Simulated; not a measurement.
**BMoW3: what a guessed cell relaxes into**

Aim: relax a trial structure of BMoW3 and see where it ends.

Computed with an electronic-structure code (DFT PBE, scalar-relativistic, plane waves, PAW, unless a step's input says otherwise).

### 1 The starting structure

The structure is cubic, space group Pm-3m (No. 221). The conventional cell has a = 4.412 Å, b = 4.412 Å, c = 4.412 Å, α = 90.00°, β = 90.00°, γ = 90.00°. Around B (site symmetry m-3m) lie 12 W at 3.12 Å. Mo (site symmetry m-3m) has 6 W at 2.21 Å in its first shell of neighbours. W (site symmetry 4/mmm) has 2 Mo at 2.21 Å and 4 B at 3.12 Å and 8 W at 3.12 Å in its first shell of neighbours.

Coordinates:

```
B Mo W
1.0
     4.41173    0.00000    0.00000
     0.00000    4.41173    0.00000
     0.00000    0.00000    4.41173
B Mo W
1 1 3
Direct
  0.00000 0.00000 0.00000
  0.50000 0.50000 0.50000
  0.00000 0.50000 0.50000
  0.50000 0.00000 0.50000
  0.50000 0.50000 0.00000
```

The cell is invented: random cell by space group and Wyckoff sites (Pm-3m, No. 221). The dimensions are guesses.

### 2 A first look at the guess

input.yaml

```yaml
crystal:
  lattice:
    - [4.41172858, 0.0, 0.0]
    - [0.0, 4.41172858, 0.0]
    - [0.0, 0.0, 4.41172858]
  atoms:
    - { symbol: B, position: [0.0, 0.0, 0.0] }
    - { symbol: Mo, position: [0.5, 0.5, 0.5] }
    - { symbol: W, position: [0.0, 0.5, 0.5] }
    - { symbol: W, position: [0.5, 0.0, 0.5] }
    - { symbol: W, position: [0.5, 0.5, 0.0] }
basis:
  ecutwfc: 420
kpoints:
  mp_grid: { grid: [4, 4, 4] }
hamiltonian:
  xc: pbe
scf:
  occupations: { method: gaussian, width: 0.1 }
  lower_state_search: "off"
output:
  forces: true
  stress: true
  eigenvalues: true
```

Started as:

```bash
dft run input.yaml --threads 1 --pin off --max-ram 2560MiB --backend cpu --events-out ev --progress --plain --runs-dir out
```

Log, cut to the lines that bear on the results:

```text
Warning: RAYON_NUM_THREADS=1 ignored (pool sized by the plan → 1); use --threads N
[...]
Pseudopotentials: kind: paw
Pseudopotential: B, paw, valence charge 3, recommended cutoff 420 eV (normal), B.paw
Pseudopotential: Mo, paw, valence charge 14, recommended cutoff 420 eV (normal), Mo.paw
Pseudopotential: W, paw, valence charge 14, recommended cutoff 420 eV (normal), W.paw
Functional definition: PBE
[...]
Crystal: 5 atoms, lattice volume = 85.867 Å³
Basis set: ecut = 420 eV, 1743 PW (Γ), exchange–correlation on 60×60×60 points (8 copies of the dense FFT grid, shifted against one another)
Bands: 36, of which v1, the nominal top of the filled ones, is band 30 counted from 1 (29 counted from 0)
Symmetry: 48 space group operations
Space group: Pm-3m (ITA 221), of the structure as read, at distance tolerance 4.4e-5 Å
k-points: 10 of 64
[...]
SCF iter   1: F=—  HF=-36249.930040 eV  |F-HF|=—  |Δ(HF+E_count)|=         —  Δρ=2.23e-2  dr2=4.12e-1  ethr=1.77e-3  ⟨swp⟩=4.7  Hψ=1428  notcnv=0
[...]
SCF iter   7: F=-36249.852510 eV  HF=-36249.852510 eV  |F-HF|=3.40e-9  |Δ(HF+E_count)|=   1.37e-9  Δρ=4.02e-6  dr2=1.27e-8  ethr=1.69e-10  ⟨swp⟩=6.5  Hψ=1277  notcnv=0
[...]
SCF converged after 7 iterations
Free energy (F): -36249.852510 eV
[...]
E sigma→0 (E₀):  -36249.844287 eV
Entropy (-TS):   -0.016446 eV (-3.289 meV/atom)
Fermi energy:    16.659966 eV
[...]
--- Forces (eV/Å), atoms counted from 1 ---
  atom   1  B     -0.00000000     0.00000000     0.00000000
  atom   2  Mo     0.00000000    -0.00000000    -0.00000000
  atom   3  W      0.00000000    -0.00000000    -0.00000000
  atom   4  W      0.00000000    -0.00000000     0.00000000
  atom   5  W      0.00000000     0.00000000     0.00000000
[...]
--- Stress (GPa, compression-positive) ---
       31.806399      -0.000000       0.000000
       -0.000000      31.806399       0.000000
       -0.000000       0.000000      31.806399
  P = ⅓ Tr σ = 31.8064 GPa (318.064 kbar)
--- Band table (eV; the first three rows and the last of 10) ---
[...]
```

Wall time 5.5 s (1 thread of Intel Xeon at 2.50GHz (Skylake/Cascade Lake), shared host); peak memory 0.37 GiB.

From the probe: pressure 31.8 GPa, largest force 0.00 eV/Å, gap on this mesh none (metal). A guess like this is first relaxed loosely on the coarse mesh.

### 3 Coarse relaxation

Changes to input.yaml since step 2:

```diff
@@ -24 +24,6 @@
   eigenvalues: true
+relax:
+  adjacent_minimum: "off"
+  f_tol: 0.04
+  max_steps: 70
+  cell: { stress_tol: 0.4 }
```

Started as:

```bash
dft run input.yaml --threads 1 --pin off --max-ram 2560MiB --backend cpu --events-out ev --progress --plain --runs-dir out
```

Log:

```text
Warning: RAYON_NUM_THREADS=1 ignored (pool sized by the plan → 1); use --threads N
Engine: dft, x86_64-unknown-linux-gnu
[... 5 set-up lines as earlier in the session ...]
  parameter kappa = 0.804
  parameter beta = 0.06672455060314922
  exchange = pbe_x(kappa = kappa, mu = beta*pi^2/3)
  correlation = pbe_c(beta = beta)
Crystal: 5 atoms, lattice volume = 85.867 Å³
Basis set: ecut = 420 eV, 1743 PW (Γ), exchange–correlation on 60×60×60 points (8 copies of the dense FFT grid, shifted against one another)
Bands: 36, of which v1, the nominal top of the filled ones, is band 30 counted from 1 (29 counted from 0)
[... 2 set-up lines as earlier in the session ...]
k-points: 10 of 64
Non-local potential: B, projectors of the file, l = 0: 2, l = 1: 2, l = 2: 1
Non-local potential: Mo, projectors of the file, l = 0: 3, l = 1: 2, l = 2: 2, l = 3: 1
Non-local potential: W, projectors of the file, l = 0: 3, l = 1: 2, l = 2: 2, l = 3: 1
PAW form: soft (Blöchl's): semilocal exchange-correlation on the pseudo side does not see the compensation charge
PAW one-centre angular grid: B, 110 points (default); XC on 64 Gauss nodes
PAW one-centre angular grid: Mo, 590 points (default); XC on 64 Gauss nodes
PAW one-centre angular grid: W, 590 points (default); XC on 64 Gauss nodes
Initial density: superposition of atomic densities (neutral atoms: chi_scale 0, normalization atom), corrected by the library's trained network
Initial wavefunctions: pseudopotential atomic-orbital guess
Functional: x = pbe(κ = 0.804, μ = 0.2195149727645171), c = pbe(β = 0.06672455060314922)
SCF iter   1: F=—  HF=-36249.930040 eV  |F-HF|=—  |Δ(HF+E_count)|=         —  Δρ=2.23e-2  dr2=4.12e-1  ethr=1.77e-3  ⟨swp⟩=4.7  Hψ=1428  notcnv=0
preconditioner: auto → Resta (q_TF=auto, 2.563 Å⁻¹)  ε∞=19.1  [insulator: Δε(μ)=0.185 eV  Ē_g=4.893 eV  σ=0.100 eV  W_gap=0.60  n_scr=26 (ndim 8)  ℏωp=20.8 eV  f_vac=0.000  D(μ)=2.54/eV (n_scr^D=18)  ε∞_Penn≈19.1]
SCF iter   2: F=—  HF=-36249.865117 eV  |F-HF|=—  |Δ(HF+E_count)|=   6.49e-2  Δρ=1.07e-2  dr2=6.47e-2  ethr=6.99e-4  ⟨swp⟩=1.8  Hψ=481  notcnv=0  defer=3
SCF iter   3: F=—  HF=-36249.852596 eV  |F-HF|=—  |Δ(HF+E_count)|=   1.25e-2  Δρ=2.36e-3  dr2=2.17e-3  ethr=1.10e-4  ⟨swp⟩=2.0  Hψ=460  notcnv=0  defer=3
SCF iter   4: F=—  HF=-36249.852494 eV  |F-HF|=—  |Δ(HF+E_count)|=   1.02e-4  Δρ=4.02e-4  dr2=1.09e-4  ethr=3.68e-6  ⟨swp⟩=2.2  Hψ=471  notcnv=0  defer=3
SCF iter   5: F=—  HF=-36249.852504 eV  |F-HF|=—  |Δ(HF+E_count)|=   9.63e-6  Δρ=9.36e-5  dr2=6.09e-6  ethr=1.84e-7  ⟨swp⟩=1.2  Hψ=359  notcnv=0  defer=3
SCF iter   6: F=—  HF=-36249.852510 eV  |F-HF|=—  |Δ(HF+E_count)|=   6.08e-6  Δρ=1.66e-5  dr2=2.54e-7  ethr=1.03e-8  ⟨swp⟩=2.2  Hψ=442  notcnv=0  defer=4
SCF iter   7: F=-36249.852510 eV  HF=-36249.852510 eV  |F-HF|=3.40e-9  |Δ(HF+E_count)|=   1.37e-9  Δρ=4.02e-6  dr2=1.27e-8  ethr=1.69e-10  ⟨swp⟩=6.5  Hψ=1277  notcnv=0
SCF 1 converged in 7 iterations: F = -36249.852510 eV  dr2 = 1.27e-8
relax step   1: F+E_penalty+E_count = -36249.85250990 eV  Δ(F+E_penalty+E_count) = +0.000e0 eV  max|allowed force component| = 3.219e-29 eV/Å  Δτ_max = 0.0000 Å  P = +31.806 GPa  Ω = 85.867 Å³  (7 SCF iters, dr2 threshold 1.00e-7 eV, accepted)
Crystal: 5 atoms, lattice volume = 99.047 Å³
Basis set: ecut = 420 eV, 1935 PW (Γ), exchange–correlation on 60×60×60 points (8 copies of the dense FFT grid, shifted against one another)
Initial density: handed on by an earlier stage of this run
Initial wavefunctions: those handed on with the density
iter 1 solved again at ethr=2.63e-3 eV; its pass at ethr=3.10e-3 eV (dr2=1.55e0 eV) is discarded
SCF iter   1: F=—  HF=-36251.428907 eV  |F-HF|=—  |Δ(HF+E_count)|=         —  Δρ=2.41e-2  dr2=1.55e0  ethr=2.63e-3  ⟨swp⟩=1.0  Hψ=1955  notcnv=0
preconditioner: auto → Resta (q_TF=auto, 2.503 Å⁻¹)  ε∞=23.6  [insulator: Δε(μ)=0.106 eV  Ē_g=4.080 eV  σ=0.100 eV  W_gap=0.52  n_scr=26 (ndim 8)  ℏωp=19.4 eV  f_vac=0.000  D(μ)=6.44/eV (n_scr^D=80)  ε∞_Penn≈23.6]
SCF iter   2: F=—  HF=-36251.285567 eV  |F-HF|=—  |Δ(HF+E_count)|=   1.43e-1  Δρ=5.16e-3  dr2=5.30e-2  ethr=2.62e-3  ⟨swp⟩=2.0  Hψ=485  notcnv=0
preconditioner: auto → Kerker (q_TF=auto, 2.503 Å⁻¹)  [metal: Δε(μ)=0.020 eV  Ē_g=4.128 eV  σ=0.100 eV  W_gap=0.11  n_scr=26 (ndim 8)  ℏωp=19.4 eV  f_vac=0.000  D(μ)=7.21/eV (n_scr^D=80)]
SCF iter   3: F=—  HF=-36251.279018 eV  |F-HF|=—  |Δ(HF+E_count)|=   6.55e-3  Δρ=2.29e-3  dr2=8.74e-3  ethr=8.99e-5  ⟨swp⟩=1.1  Hψ=441  notcnv=0
SCF iter   4: F=—  HF=-36251.277618 eV  |F-HF|=—  |Δ(HF+E_count)|=   1.40e-3  Δρ=4.60e-4  dr2=2.68e-4  ethr=1.48e-5  ⟨swp⟩=2.0  Hψ=440  notcnv=0
SCF iter   5: F=—  HF=-36251.277727 eV  |F-HF|=—  |Δ(HF+E_count)|=   1.09e-4  Δρ=1.26e-4  dr2=1.60e-5  ethr=4.54e-7  ⟨swp⟩=2.0  Hψ=485  notcnv=0
SCF iter   6: F=—  HF=-36251.277729 eV  |F-HF|=—  |Δ(HF+E_count)|=   1.14e-6  Δρ=2.85e-5  dr2=8.23e-7  ethr=2.71e-8  ⟨swp⟩=2.1  Hψ=430  notcnv=0
SCF iter   7: F=-36251.277729 eV  HF=-36251.277729 eV  |F-HF|=8.80e-10  |Δ(HF+E_count)|=   1.57e-7  Δρ=7.42e-6  dr2=5.96e-8  ethr=8.47e-10  ⟨swp⟩=6.4  Hψ=1338  notcnv=0
SCF 2 converged in 7 iterations: F = -36251.277729 eV  dr2 = 5.96e-8
relax step   2: F+E_penalty+E_count = -36251.27772871 eV  Δ(F+E_penalty+E_count) = -1.425e0 eV  max|allowed force component| = 1.534e-29 eV/Å  Δτ_max = 0.0000 Å  P = +6.044 GPa  Ω = 99.047 Å³  energy of the carried Pulay correction = -5.140e-3 eV  (7 SCF iters, dr2 threshold 5.00e-7 eV, accepted)
Crystal: 5 atoms, lattice volume = 102.742 Å³
Basis set: ecut = 420 eV, 2007 PW (Γ), exchange–correlation on 60×60×60 points (8 copies of the dense FFT grid, shifted against one another)
iter 1 solved again at ethr=1.19e-4 eV; its pass at ethr=3.10e-3 eV (dr2=7.01e-2 eV) is discarded
SCF iter   1: F=—  HF=-36251.363518 eV  |F-HF|=—  |Δ(HF+E_count)|=         —  Δρ=4.80e-3  dr2=6.87e-2  ethr=1.19e-4  ⟨swp⟩=1.0  Hψ=1635  notcnv=0
preconditioner: auto → Kerker (q_TF=auto, 2.487 Å⁻¹)  [metal: Δε(μ)=0.063 eV  Ē_g=3.957 eV  σ=0.100 eV  W_gap=0.34  n_scr=26 (ndim 8)  ℏωp=19.0 eV  f_vac=0.000  D(μ)=6.56/eV (n_scr^D=80)]
SCF iter   2: F=—  HF=-36251.357505 eV  |F-HF|=—  |Δ(HF+E_count)|=   6.01e-3  Δρ=2.04e-3  dr2=1.28e-2  ethr=1.16e-4  ⟨swp⟩=1.2  Hψ=363  notcnv=0
SCF iter   3: F=—  HF=-36251.355882 eV  |F-HF|=—  |Δ(HF+E_count)|=   1.62e-3  Δρ=4.83e-4  dr2=5.25e-4  ethr=2.17e-5  ⟨swp⟩=1.8  Hψ=414  notcnv=0
SCF iter   4: F=—  HF=-36251.355801 eV  |F-HF|=—  |Δ(HF+E_count)|=   8.11e-5  Δρ=1.45e-4  dr2=3.18e-5  ethr=8.89e-7  ⟨swp⟩=2.1  Hψ=473  notcnv=0
SCF iter   5: F=—  HF=-36251.356001 eV  |F-HF|=—  |Δ(HF+E_count)|=   2.00e-4  Δρ=4.86e-5  dr2=3.13e-6  ethr=5.39e-8  ⟨swp⟩=2.0  Hψ=428  notcnv=0
SCF iter   6: F=-36251.356001 eV  HF=-36251.356001 eV  |F-HF|=6.90e-8  |Δ(HF+E_count)|=   6.00e-8  Δρ=8.10e-6  dr2=1.24e-7  ethr=8.47e-10  ⟨swp⟩=5.9  Hψ=1363  notcnv=0
SCF 3 converged in 6 iterations: F = -36251.356001 eV  dr2 = 1.24e-7
relax step   3: F+E_penalty+E_count = -36251.35600126 eV  Δ(F+E_penalty+E_count) = -7.827e-2 eV  max|allowed force component| = 2.507e-29 eV/Å  Δτ_max = 0.0000 Å  P = +0.986 GPa  Ω = 102.742 Å³  energy of the carried Pulay correction = -6.453e-3 eV  (6 SCF iters, dr2 threshold 5.00e-7 eV, accepted)
Crystal: 5 atoms, lattice volume = 103.494 Å³
iter 1 solved again at ethr=4.08e-6 eV; its pass at ethr=3.10e-3 eV (dr2=2.40e-3 eV) is discarded
SCF iter   1: F=—  HF=-36251.358224 eV  |F-HF|=—  |Δ(HF+E_count)|=         —  Δρ=8.83e-4  dr2=2.40e-3  ethr=4.08e-6  ⟨swp⟩=2.4  Hψ=1594  notcnv=0
preconditioner: auto → Kerker (q_TF=auto, 2.484 Å⁻¹)  [metal: Δε(μ)=0.064 eV  Ē_g=3.936 eV  σ=0.100 eV  W_gap=0.35  n_scr=26 (ndim 8)  ℏωp=19.0 eV  f_vac=0.000  D(μ)=6.27/eV (n_scr^D=80)]
SCF iter   2: F=—  HF=-36251.357984 eV  |F-HF|=—  |Δ(HF+E_count)|=   2.40e-4  Δρ=3.30e-4  dr2=3.33e-4  ethr=4.07e-6  ⟨swp⟩=1.9  Hψ=411  notcnv=0
SCF iter   3: F=—  HF=-36251.358158 eV  |F-HF|=—  |Δ(HF+E_count)|=   1.73e-4  Δρ=9.54e-5  dr2=1.82e-5  ethr=5.65e-7  ⟨swp⟩=1.9  Hψ=424  notcnv=0
SCF iter   4: F=—  HF=-36251.358154 eV  |F-HF|=—  |Δ(HF+E_count)|=   3.44e-6  Δρ=2.73e-5  dr2=1.04e-6  ethr=3.08e-8  ⟨swp⟩=2.0  Hψ=445  notcnv=0
iter 5 did not close the SCF: its close was put off for the readings that it lacked (scf_convergence_deferred on its scf_iter line)
SCF iter   5: F=-36251.358154 eV  HF=-36251.358154 eV  |F-HF|=6.47e-9  |Δ(HF+E_count)|=   1.52e-7  Δρ=7.26e-6  dr2=5.99e-8  ethr=1.76e-9  ⟨swp⟩=2.0  Hψ=470  notcnv=0
SCF iter   6: F=-36251.358154 eV  HF=-36251.358154 eV  |F-HF|=2.98e-9  |Δ(HF+E_count)|=   5.15e-9  Δρ=1.97e-6  dr2=5.91e-9  ethr=1.02e-10  ⟨swp⟩=2.4  Hψ=1132  notcnv=0
SCF 4 converged in 6 iterations: F = -36251.358154 eV  dr2 = 5.91e-9
relax step   4: F+E_penalty+E_count = -36251.35815397 eV  Δ(F+E_penalty+E_count) = -2.153e-3 eV  max|allowed force component| = 2.330e-29 eV/Å  Δτ_max = 0.0000 Å  P = +0.048 GPa  Ω = 103.494 Å³  energy of the carried Pulay correction = -6.714e-3 eV  (6 SCF iters, dr2 threshold 5.00e-7 eV, accepted)
Basis set: ecut = 420 eV, 2007 PW (Γ), exchange–correlation on 64×64×64 points (8 copies of the dense FFT grid, shifted against one another)
Initial wavefunctions: pseudopotential atomic-orbital guess (no wavefunctions were taken with the density)
iter 1 solved again at ethr=8.00e-8 eV; its pass at ethr=3.10e-3 eV (dr2=4.72e-5 eV) is discarded
SCF iter   1: F=—  HF=-36251.365541 eV  |F-HF|=—  |Δ(HF+E_count)|=         —  Δρ=4.12e-4  dr2=1.55e-5  ethr=8.00e-8  ⟨swp⟩=3.6  Hψ=2292  notcnv=0
preconditioner: auto → Kerker (q_TF=auto, 2.484 Å⁻¹)  [metal: Δε(μ)=0.062 eV  Ē_g=3.938 eV  σ=0.100 eV  W_gap=0.34  n_scr=26 (ndim 8)  ℏωp=19.0 eV  f_vac=0.000  D(μ)=6.29/eV (n_scr^D=80)]
SCF iter   2: F=—  HF=-36251.365822 eV  |F-HF|=—  |Δ(HF+E_count)|=   2.81e-4  Δρ=2.13e-4  dr2=3.51e-6  ethr=2.62e-8  ⟨swp⟩=2.1  Hψ=446  notcnv=0
SCF iter   3: F=—  HF=-36251.365923 eV  |F-HF|=—  |Δ(HF+E_count)|=   1.01e-4  Δρ=1.36e-5  dr2=3.52e-8  ethr=5.95e-9  ⟨swp⟩=2.8  Hψ=710  notcnv=0
iter 4 did not close the SCF: its close was put off for the readings that it lacked (scf_convergence_deferred on its scf_iter line)
SCF iter   4: F=-36251.365923 eV  HF=-36251.365923 eV  |F-HF|=3.78e-10  |Δ(HF+E_count)|=   2.41e-7  Δρ=1.45e-6  dr2=1.51e-9  ethr=5.97e-11  ⟨swp⟩=2.0  Hψ=481  notcnv=0
iter 5 did not close the SCF: its close was put off for the readings that it lacked (scf_convergence_deferred on its scf_iter line)
SCF iter   5: F=-36251.365923 eV  HF=-36251.365923 eV  |F-HF|=8.00e-11  |Δ(HF+E_count)|=  7.57e-10  Δρ=3.28e-7  dr2=1.55e-10  ethr=2.56e-12  ⟨swp⟩=2.0  Hψ=487  notcnv=0
SCF iter   6: F=-36251.365923 eV  HF=-36251.365923 eV  |F-HF|=7.28e-12  |Δ(HF+E_count)|=    0.00e0  Δρ=6.95e-8  dr2=5.21e-12  ethr=1.00e-12  ⟨swp⟩=2.0  Hψ=927  notcnv=0
SCF 5 converged in 6 iterations: F = -36251.365923 eV  dr2 = 5.21e-12
relax step   5: F+E_penalty+E_count = -36251.36592324 eV  Δ(F+E_penalty+E_count) = -7.769e-3 eV  max|allowed force component| = 1.829e-29 eV/Å  Δτ_max = 0.0000 Å  P = +0.082 GPa  Ω = 103.494 Å³  stress off target by 8.19e-2 GPa  SCF on the basis re-selected at this cell (its energy is not comparable with the rows above)  (6 SCF iters)
basis re-selected at this cell: Δ(F+E_penalty+E_count) = -7.769e-3 eV, ΔP = +0.034 GPa vs the last step (what re-selecting the basis moved, of the pressure what is left beyond the Pulay correction that the steps carried, after the strain that the cell walked since its last selection, with what the two solves' SCF thresholds leave and, on support functions, any second-order correction that the steps lacked; it is no measure of the basis error at this ecutwfc). The dense FFT grid was sized anew with the basis: this SCF ran on 32×32×32 points, the steps before it on 30×30×30, so part of this shift can come from that change (see relax.cell in the input reference). This SCF's stress stands 8.19e-2 GPa from its target on what of the cell is left free (relax.cell.stress_tol is 4.00e-1 GPa) and its largest allowed force component is 1.83e-29 eV/Å (relax.f_tol is 4.00e-2 eV/Å): within both
SCF converged after 6 iterations
Free energy (F): -36251.365923 eV
Harris-Foulkes:  -36251.365923 eV  (|F-HF|=7.28e-12)
Internal energy: -36251.334470 eV  (E = F + TS)
E sigma→0 (E₀):  -36251.350197 eV
Entropy (-TS):   -0.031453 eV (-6.291 meV/atom)
Fermi energy:    13.088003 eV
--- Per-component energies (eV) ---
  E_band       = -781.249924
  E_kinetic    = 1818.468173
  E_local      = -5252.637727  (includes V_loc(G=0)·N_el)
  E_nonlocal   = 172.316182
  E_hartree    = 1986.193037
  E_xc         = -1002.526167
  E_vxc        = -965.319655  (∫ρ·V_xc dr)
  E_paw        = -28970.885638  (= ΣΔE_a)
  E_vpaw       = -526.462959  (= ΣTr[D̂ρ^β])
  E_aug_tail   = -0.000123  (compensation charges beyond the density's cutoff)
  E_ewald      = -5002.262207
  E_smearing   = -0.031453  (= −TS)
  E_closure    = 0.000000  (closes the sum)
  Σ components = -36251.365923   (vs F -36251.365923, Δ=0.00e0)
--- Forces (eV/Å), atoms counted from 1 ---
  atom   1  B     -0.00000000    -0.00000000     0.00000000
  atom   2  Mo    -0.00000000    -0.00000000    -0.00000000
  atom   3  W     -0.00000000     0.00000000     0.00000000
  atom   4  W      0.00000000     0.00000000    -0.00000000
  atom   5  W     -0.00000000     0.00000000     0.00000000
  max |Σ_I F_I| component: 1.90e-29 eV/Å
--- Stress (GPa, compression-positive) ---
        0.081889      -0.000000       0.000000
       -0.000000       0.081889       0.000000
        0.000000       0.000000       0.081889
  P = ⅓ Tr σ = 0.0819 GPa (0.819 kbar)
--- Band table (eV; the first three rows and the last of 10) ---
  k-point 0: bands = ["-61.4481", "-61.4292", "-61.4292", "-47.3729", "-26.2662", "-26.2662", "-26.2662", "-25.6147", "-25.6147", "-25.6147", "-25.6084", "-25.6084", "-25.6084", "-21.1245", "-21.1245", "-21.1245", "5.4595", "7.7860", "7.7860", "7.7860", "8.0062", "8.0062", "8.8103", "10.8095", "10.8095", "12.8144", "12.8144", "12.8144", "13.0482", "13.3260", "13.3260", "13.3260", "15.1550", "15.1550", "15.1550", "15.1814"]
  k-point 1: bands = ["-61.4456", "-61.4312", "-61.4292", "-47.3787", "-26.2570", "-26.2570", "-26.0461", "-25.6202", "-25.6202", "-25.6169", "-25.6153", "-25.6108", "-25.6108", "-21.4473", "-21.1300", "-21.1300", "5.9327", "7.8393", "8.0556", "8.1904", "8.2240", "8.2240", "9.4770", "10.3285", "11.2246", "12.1326", "12.1326", "12.3170", "13.1273", "13.4228", "13.4228", "13.6677", "14.5205", "14.9583", "14.9583", "15.1562"]
  k-point 2: bands = ["-61.4418", "-61.4344", "-61.4292", "-47.3845", "-26.2476", "-26.2476", "-25.7631", "-25.6581", "-25.6278", "-25.6278", "-25.6159", "-25.6113", "-25.6113", "-21.7978", "-21.1356", "-21.1356", "6.9455", "7.2587", "7.8951", "8.1024", "8.8317", "8.8317", "9.8237", "11.7314", "11.7960", "11.7960", "11.9801", "12.4169", "12.4169", "12.6173", "12.9343", "13.3523", "13.4463", "14.6274", "15.1574", "15.6875"]
  k-point 9: bands = ["-61.4343", "-61.4343", "-61.4343", "-47.4075", "-25.7967", "-25.7458", "-25.7458", "-25.6975", "-25.6975", "-25.6975", "-25.5596", "-25.5596", "-25.5596", "-21.8311", "-21.8311", "-21.8311", "7.3575", "9.6018", "9.6018", "9.6018", "10.4462", "10.4462", "10.4462", "11.8600", "11.8600", "11.8600", "12.8754", "12.8754", "13.2401", "13.2656", "13.2656", "13.2656", "13.3188", "13.4812", "13.4812", "13.4812"]
--- Relaxed structure (4 steps of the walk, 4 accepted, 1 SCFs on fresh bases) ---
  F+E_penalty+E_count = -36251.36592324 eV   max|allowed force component| = 1.829e-29 eV/Å   (the final SCF, on the basis selected at the relaxed cell)
  cell:  # Å, volume = 103.4943 Å³
    - [4.6950353176420565, 2.6080301330243807e-34, 2.5679065925163142e-33]
    - [2.31512828731549e-33, 4.6950353176420565, 8.024708101613482e-36]
    - [2.0543252740130515e-33, 8.024708101613482e-36, 4.6950353176420565]
  atoms:
    - { symbol: B, position: [-2.8193705327712428e-36, 3.5242131661351315e-36, 4.5473718285435547e-38] }
    - { symbol: Mo, position: [0.5, 0.5, 0.5] }
    - { symbol: W, position: [2.296422772666073e-36, 0.5, 0.5] }
    - { symbol: W, position: [0.5, -3.6378974617911056e-36, 0.5] }
    - { symbol: W, position: [0.5, 0.5, -4.092634644531096e-37] }
```

Run time: 29 s. Hardware: 1 thread of Intel Xeon at 2.50GHz (Skylake/Cascade Lake), shared host; peak memory 0.4 GiB.

The steps of the relaxation:

```
step  energy from step 1 (eV/cell)  largest force component (eV/Å)  pressure (GPa)  volume (Å³)
   1                        0.0000                          0.0000           31.81        85.87
   2                       -1.4252                          0.0000            6.04        99.05
   3                       -1.5035                          0.0000            0.99       102.74
   4                       -1.5056                          0.0000            0.05       103.49
   5                       -1.5134                          0.0000            0.08       103.49
```

Step 1 is the start. Step 5 repeats the geometry before it on a plane-wave basis chosen anew for that cell, so its energy need not be comparable with the rows above.

|  | before | after | change |
| --- | --- | --- | --- |
| a (Å) | 4.412 | 4.695 | +6.4 % |
| b (Å) | 4.412 | 4.695 | +6.4 % |
| c (Å) | 4.412 | 4.695 | +6.4 % |
| volume (Å³/atom) | 17.17 | 20.70 | +20.5 % |
| shortest distance (Å) | 2.206 | 2.348 | +6.4 % |
| space group (0.01 Å) | Pm-3m | Pm-3m | same |

The run keeps the 48 symmetry operations of the start, so it could not have lowered the symmetry.

(Continued in part 2 of 2.)
